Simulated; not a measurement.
**MnSb (element-swapped structure): how the settings move a relaxation**

Aim: see which settings change the result for MnSb (element-swapped structure), by how much, and at what cost.

Program: an electronic-structure code. Level of theory: reference: DFT r2SCAN, plane waves, PAW, scalar-relativistic, collinear spin. These are calculated values, not measurements.

### 1 The structure to begin with

The structure is cubic, space group Fm-3m (No. 225). Conventional cell: a = 5.652 Å, b = 5.652 Å, c = 5.652 Å, α = 90.00°, β = 90.00°, γ = 90.00°. Around Mn (site symmetry m-3m) lie 6 Sb at 2.83 Å. Sb (site symmetry m-3m) has 6 Mn at 2.83 Å as nearest neighbours.

Structure file:

```
CELL_PARAMETERS angstrom
5.65201 2.82600 2.82600
2.82600 5.65201 2.82600
2.82600 2.82600 5.65201
ATOMIC_POSITIONS crystal
Mn 0.00000 0.00000 0.00000
Mn 0.50000 0.50000 0.50000
Sb 0.25000 0.25000 0.25000
Sb 0.75000 0.75000 0.75000
```

### 2 The reference run

input.yaml reads:

```yaml
crystal:
  lattice:
    - [5.65200917, 2.82600459, 2.82600459]
    - [2.82600459, 5.65200917, 2.82600459]
    - [2.82600459, 2.82600459, 5.65200917]
  atoms:
    - { symbol: Mn, position: [0.0, 0.0, 0.0], spin: 4.1 }
    - { symbol: Mn, position: [0.5, 0.5, 0.5], spin: 4.1 }
    - { symbol: Sb, position: [0.25, 0.25, 0.25] }
    - { symbol: Sb, position: [0.75, 0.75, 0.75] }
kpoints:
  mp_grid: { grid: [5, 5, 5], shift: [0, 0, 0] }
magnetization:
  spin_polarized: true
scf:
  occupations: { method: fermi_dirac, width: 0.0387 }
hamiltonian:
  pseudopotentials: { kind: paw }
  xc: r2scan
basis:
  ecutwfc: 500
output:
  forces: true
  stress: true
  eigenvalues: true
relax:
  max_steps: 40
  cell: {}
```

Command:

```
> dft run input.yaml --threads 1 --pin off --max-ram 2560MiB --backend cpu --events-out ev --progress --plain --runs-dir out
```

### 3 Changing settings: preconditioner local_kerker, n_extra_bands 16

input.yaml, as its differences from that of step 2:

```diff
@@ -16,2 +16,4 @@
   occupations: { method: fermi_dirac, width: 0.0387 }
+  mixing: { preconditioner: local_kerker }
+  n_extra_bands: 16
 hamiltonian:
```

### 4 Changed: mp_grid.shift [0.5, 0.5, 0.5], dr2_threshold 1.0e-09

input.yaml, as its differences from that of step 2:

```diff
@@ -11,3 +11,3 @@
 kpoints:
-  mp_grid: { grid: [5, 5, 5], shift: [0, 0, 0] }
+  mp_grid: { grid: [5, 5, 5], shift: [0.5, 0.5, 0.5] }
 magnetization:
@@ -16,2 +16,3 @@
   occupations: { method: fermi_dirac, width: 0.0387 }
+  convergence: { dr2_threshold: 1.0e-09 }
 hamiltonian:
```

### 5 Changing settings: chi_scale 0.1

input.yaml, as its differences from that of step 2:

```diff
@@ -16,2 +16,3 @@
   occupations: { method: fermi_dirac, width: 0.0387 }
+  initial_density: { chi_scale: 0.1 }
 hamiltonian:
```

Q: Predict the outcome of this session. Wanted: for each run, ending; energy change; pressure; abs. moment; force.

The runs gave:

| run | ending | energy change | pressure (GPa) | abs. moment (μB) | force (eV/Å) | cycles | time |
| --- | --- | --- | --- | --- | --- | --- | --- |
| reference | converged | 0 | 0.0 | 9.24 | 0.00 | 47 | 70 s |
| 1: preconditioner local_kerker, n_extra_bands 16 | converged | 0.0 meV/atom | 0.0 | 9.24 | 0.00 | 48 | 75 s |
| 2: mp_grid.shift [0.5, 0.5, 0.5], dr2_threshold 1.0e-09 | converged | -0.3 meV/atom | 0.0 | 9.27 | 0.00 | 57 | 1.8 min |
| 3: chi_scale 0.1 | converged | 0.0 meV/atom | 0.0 | 9.24 | 0.00 | 47 | 87 s |

What this shows: Of the converged runs whose energies compare with the reference's, «mp_grid.shift [0.5, 0.5, 0.5], dr2_threshold 1.0e-09» moves the energy most (-0.3 meV/atom).

The reference is no final answer either: its magnetic state comes from one start and may not be the lowest.

Timing: 4 timed runs behind this (inputs of 4 atoms) needed 70 s to 1.8 min of wall time each, on one thread (processor not recorded). The program was a development build.
